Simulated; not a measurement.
# Ge5Mo: the cost of one run

Program: an electronic-structure code. Level of theory: DFT PBE, scalar-relativistic, plane waves, PAW. These are calculated values, not measurements.

1 further run of the same task is left out (it didn't finish).

## (1) Starting point

Symmetry: F-43m, No. 216, cubic system. Conventional cell: a = 7.640 Å, b = 7.640 Å, c = 7.640 Å, α = 90.00°, β = 90.00°, γ = 90.00°. Ge (site symmetry -43m) has 12 Ge at 3.17 Å and 4 Mo at 3.31 Å in its first shell of neighbours. Ge (site symmetry 3m) is surrounded by 9 Ge at 2.70 to 3.17 Å and 3 Mo at 3.17 Å. Mo (site symmetry -43m) has 16 Ge at 3.17 to 3.31 Å in its first shell of neighbours.

Structure file:

```
CELL_PARAMETERS angstrom
0.00000 3.82014 3.82014
3.82014 0.00000 3.82014
3.82014 3.82014 0.00000
ATOMIC_POSITIONS crystal
Ge 0.75000 0.75000 0.75000
Ge 0.37500 0.37500 0.87500
Ge 0.37500 0.87500 0.37500
Ge 0.87500 0.37500 0.37500
Ge 0.37500 0.37500 0.37500
Mo 0.00000 0.00000 0.00000
```

Recipe of the guess: species swapped into a database cell of HoCu5 (F-43m, No. 216), with Mo on the Ho sites and Ge on the Cu sites. The dimensions are guesses.

## (2) The guess as it stands, on a coarse mesh

The input, input.yaml:

```yaml
crystal:
  lattice:
    - [0.0, 3.82013517, 3.82013517]
    - [3.82013517, 0.0, 3.82013517]
    - [3.82013517, 3.82013517, 0.0]
  atoms:
    - { symbol: Ge, position: [0.75, 0.75, 0.75] }
    - { symbol: Ge, position: [0.375, 0.375, 0.875] }
    - { symbol: Ge, position: [0.375, 0.875, 0.375] }
    - { symbol: Ge, position: [0.875, 0.375, 0.375] }
    - { symbol: Ge, position: [0.375, 0.375, 0.375] }
    - { symbol: Mo, position: [0.0, 0.0, 0.0] }
basis:
  ecutwfc: 420
kpoints:
  mp_grid: { grid: [4, 4, 4] }
hamiltonian:
  xc: pbe
scf:
  occupations: { method: gaussian, width: 0.1 }
  lower_state_search: "off"
output:
  forces: true
  stress: true
  eigenvalues: true
```

The run is started by

```sh
> dft run input.yaml --threads 1 --pin off --max-ram 2560MiB --backend cpu --events-out ev --progress --plain --runs-dir out
```

Q: Estimate wall time and peak memory on 1 thread of Intel Xeon at 2.50GHz (Skylake/Cascade Lake), shared host.

About 7 s, with a peak of 0.37 GiB.
